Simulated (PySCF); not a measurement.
**One shape, several levels: C2H10AlN (SMILES C[NH+](C)[AlH3-])**

We compute a comparison of 6 runs (HF/3-21G, PBE/6-31G, M06-2X/def2-SVP, PBE0/cc-pVDZ, PBE0/def2-SVP, SVWN5/aug-cc-pVDZ) of C2H10AlN. Input form: a Python script.

The results are computed with PySCF 2.14.0.

## Step 1: The system as given

The species is C2H10AlN (14 atoms), meant as a singlet with charge 0. SMILES: `C[NH+](C)[AlH3-]`. Geometry: relaxed at PBE0-D4/def2-TZVP.

Bond lengths: C1–N2 1.467 Å, N2–C3 1.467 Å, N2–Al4 2.045 Å, C1–H5 1.090 Å, C1–H6 1.094 Å, C1–H7 1.091 Å, N2–H8 1.016 Å, C3–H9 1.091 Å, C3–H10 1.089 Å, C3–H11 1.094 Å, Al4–H12 1.606 Å, Al4–H13 1.606 Å, Al4–H14 1.606 Å. Some angles: C1–N2–C3 112.0°, C1–N2–Al4 111.1°, C3–N2–Al4 111.2°, C1–N2–H8 108.5°, C3–N2–H8 108.5°, Al4–N2–H8 105.2°, N2–C1–H5 109.3°, N2–C1–H6 111.5°, N2–C1–H7 108.5°, N2–C3–H9 108.5°.

## Step 2: Energy and gradient at HF/3-21G (run 1)

calc.py

```python
import pyscf.grad
from pyscf import gto

system = gto.M(
    atom='''
C     -0.445597     2.113659    -1.765949
N     -0.775922     0.238294     0.249633
C      0.565595     0.956957     2.567571
Al     0.277979    -3.285856    -0.938249
H     -1.533324     1.537670    -3.416436
H     -1.043507     3.996204    -1.154056
H      1.547875     2.172051    -2.286380
H     -2.649396     0.097510     0.649121
H      2.588547     0.980201     2.173185
H      0.202390    -0.448432     4.027573
H     -0.018519     2.825896     3.231999
H     -0.399110    -4.897225     1.541828
H      3.213290    -2.745016    -1.489293
H     -1.554489    -3.597094    -3.336311
''',
    verbose=4,
    max_memory=1860,
    unit='bohr',
    basis='3-21g',
)

calc0 = system.RHF()
calc0.conv_tol = 1e-10
calc0.kernel()
if not calc0.converged:
    calc0 = calc0.newton().run(calc0.mo_coeff, calc0.mo_occ)

etot = calc0.e_tot
print('Final energy', etot)
grad = calc0.Gradients().kernel()
calc0.analyze()
```

On the command line:

```sh
OMP_NUM_THREADS=1 python calc.py
```

Standard output:

```text
PySCF version 2.14.0

[... 85 lines left out ...]
DFT Exchange-Correlation Energy =      -38.585853565160733
[... 13 lines left out ...]
MO #12  energy= -0.730356628243116 occ= 2
[... 11 lines left out ...]
MO #24  energy= 0.220168927169747  occ= 0
[... 11 lines left out ...]
MO #36  energy= 0.43896252251903   occ= 0
[... 11 lines left out ...]
MO #48  energy= 1.3280846069092    occ= 0
[... 11 lines left out ...]
MO #60  energy= 2.96250976239741   occ= 0
[... 77 lines left out ...]
Dipole moment(X, Y, Z, Debye): -1.36224,  5.42297,  1.76733
```

It took 7.2 s on 1 thread of Intel Xeon at 2.50GHz (Skylake/Cascade Lake), shared host; peak memory 0.13 GiB.

## Step 3: Energy and gradient at PBE/6-31G (run 2)

input.py

```python
from pyscf import gto, dft

mol = gto.Mole()
mol.atom = [
    ('C', (-0.235800, 1.118500, -0.934500)),
    ('N', (-0.410600, 0.126100, 0.132100)),
    ('C', (0.299300, 0.506400, 1.358700)),
    ('Al', (0.147100, -1.738800, -0.496500)),
    ('H', (-0.811400, 0.813700, -1.807900)),
    ('H', (-0.552200, 2.114700, -0.610700)),
    ('H', (0.819100, 1.149400, -1.209900)),
    ('H', (-1.402000, 0.051600, 0.343500)),
    ('H', (1.369800, 0.518700, 1.150000)),
    ('H', (0.107100, -0.237300, 2.131300)),
    ('H', (-0.009800, 1.495400, 1.710300)),
    ('H', (-0.211200, -2.591500, 0.815900)),
    ('H', (1.700400, -1.452600, -0.788100)),
    ('H', (-0.822600, -1.903500, -1.765500)),
]
mol.max_memory = 1860
mol.verbose = 4
mol.basis = '6-31g'
mol.build()

myscf = dft.RKS(mol)
myscf.xc = 'pbe'
myscf.grids.level = 5
myscf.conv_tol = 1e-10
myscf.kernel()
if not myscf.converged:
    myscf = myscf.newton().run(myscf.mo_coeff, myscf.mo_occ)

etot = myscf.e_tot
print('E(%s) = %.9f' % ('PBE', etot))
grad = myscf.nuc_grad_method().kernel()
dip = myscf.dip_moment()
pop, q = myscf.mulliken_pop()
```

On the command line:

```sh
OMP_NUM_THREADS=1 python input.py
```

Standard output:

```text
PySCF version 2.14.0

[... 85 lines left out ...]
converged SCF energy = -378.999009447327
[... 13 lines left out ...]
Dipole moment(X, Y, Z, Debye): -1.40230,  5.17565,  1.71050
[... 75 lines left out ...]
charge of   13H =     -0.19020
```

Run time: 57 s. Hardware: 1 thread of Intel Xeon at 2.50GHz (Skylake/Cascade Lake), shared host; peak memory 0.61 GiB.

Run 3 isn't shown in full; the table further down has it.

## Step 4: Energy and forces at PBE0/cc-pVDZ (run 4)

input.py

```python
# C[NH+](C)[AlH3-]
import pyscf.grad
from pyscf import gto, dft

mol = gto.Mole()
mol.atom = '''
C     -0.445597     2.113659    -1.765949
N     -0.775922     0.238294     0.249633
C      0.565595     0.956957     2.567571
Al     0.277979    -3.285856    -0.938249
H     -1.533324     1.537670    -3.416436
H     -1.043507     3.996204    -1.154056
H      1.547875     2.172051    -2.286380
H     -2.649396     0.097510     0.649121
H      2.588547     0.980201     2.173185
H      0.202390    -0.448432     4.027573
H     -0.018519     2.825896     3.231999
H     -0.399110    -4.897225     1.541828
H      3.213290    -2.745016    -1.489293
H     -1.554489    -3.597094    -3.336311
'''
mol.max_memory = 1860
mol.basis = 'cc-pvdz'
mol.charge = 0
mol.unit = 'bohr'
mol.verbose = 4
mol.build()

mf = dft.RKS(mol, xc='pbe0')
mf.conv_tol = 1e-10
mf.grids.level = 5
mf.kernel()
if not mf.converged:
    mf = mf.newton().run(mf.mo_coeff, mf.mo_occ)

etot = mf.e_tot
print('Final energy', etot)
grad = mf.Gradients().kernel()
dip = mf.dip_moment()
pop, q = mf.mulliken_pop()
```

On the command line:

```sh
OMP_NUM_THREADS=1 python input.py
```

Standard output:

```text
PySCF version 2.14.0

[... 79 lines left out ...]
converged SCF energy = -379.121220725632
Final energy -379.12122072563227
[... 12 lines left out ...]
Dipole moment(X, Y, Z, Debye): -1.32132,  5.00338,  1.64564
[... 125 lines left out ...]
charge of   13H =     -0.14941
```

Wall time 1.8 min (1 thread of Intel Xeon at 2.50GHz (Skylake/Cascade Lake), shared host); peak memory 1.1 GiB.

Run 5 isn't shown in full; the table further down has it.

## Step 5: Energy and gradient at SVWN5/aug-cc-pVDZ (run 6)

run.py

```python
from pyscf import gto, dft

mol = gto.M(
    atom='''
C     -0.235800     1.118500    -0.934500
N     -0.410600     0.126100     0.132100
C      0.299300     0.506400     1.358700
Al     0.147100    -1.738800    -0.496500
H     -0.811400     0.813700    -1.807900
H     -0.552200     2.114700    -0.610700
H      0.819100     1.149400    -1.209900
H     -1.402000     0.051600     0.343500
H      1.369800     0.518700     1.150000
H      0.107100    -0.237300     2.131300
H     -0.009800     1.495400     1.710300
H     -0.211200    -2.591500     0.815900
H      1.700400    -1.452600    -0.788100
H     -0.822600    -1.903500    -1.765500
''',
    basis='aug-cc-pvdz',
    spin=0,
    verbose=4,
    max_memory=1860,
    charge=0,
)

mf = dft.RKS(mol)
mf.xc = 'svwn'
mf.grids.level = 5
mf.conv_tol = 1e-10
mf.kernel()
if not mf.converged:
    mf = mf.newton().run(mf.mo_coeff, mf.mo_occ)

etot = mf.e_tot
print('Final energy', etot)
grad = mf.nuc_grad_method().kernel()
dip = mf.dip_moment()
pop, q = mf.mulliken_pop()
```

On the command line:

```sh
OMP_NUM_THREADS=1 python run.py
```

Standard output:

```text
PySCF version 2.14.0

[... 84 lines left out ...]
converged SCF energy = -377.098145765938
Final energy -377.0981457659384
[... 12 lines left out ...]
Dipole moment(X, Y, Z, Debye): -1.26410,  4.76931,  1.56973
[... 201 lines left out ...]
charge of   13H =      0.18195
```

Run time: 3.6 min. Hardware: 1 thread of Intel Xeon at 2.50GHz (Skylake/Cascade Lake), shared host; peak memory 1.9 GiB.

## Step 6: Overview of the runs

```
run              level  integration grid  energy (Eh)  dipole moment (D)  HOMO energy (eV)  LUMO energy (eV)  wall time
  1           HF/3-21G                 –  -375.845875               5.86            -10.26              3.85      7.2 s
  2          PBE/6-31G                 5  -378.999009               5.63             -6.07             -0.22       57 s
  3    M06-2X/def2-SVP                 5  -379.131865               5.62             -8.46              1.22    2.2 min
  4       PBE0/cc-pVDZ                 5  -379.121221               5.43             -7.28              0.54    1.8 min
  5      PBE0/def2-SVP                 5  -378.945720               5.58             -7.29              0.55       92 s
  6  SVWN5/aug-cc-pVDZ                 5  -377.098146               5.18             -6.16             -1.24    3.6 min
```

## Step 7: Summary of results

| quantity | value |
| --- | --- |
| run 6: total energy | -377.09815 Eh |
| run 6: dipole moment | 5.18 D |
| run 6: HOMO energy | -6.16 eV |
| run 6: LUMO energy | -1.24 eV |
| run 6: HOMO–LUMO gap | 4.91 eV |
| run 6: largest force on an atom | 0.703 eV/Å |

**Reading.** The dipole moment (its size) runs from 5.18 D (SVWN5/aug-cc-pVDZ) to 5.86 D (HF/3-21G). The two ends differ in method and basis. The HOMO–LUMO gap runs from 4.91 eV (SVWN5/aug-cc-pVDZ) to 14.11 eV (HF/3-21G). Totals of different functionals can't be ranked against each other. All runs together took 10 min, the longest 3.6 min.
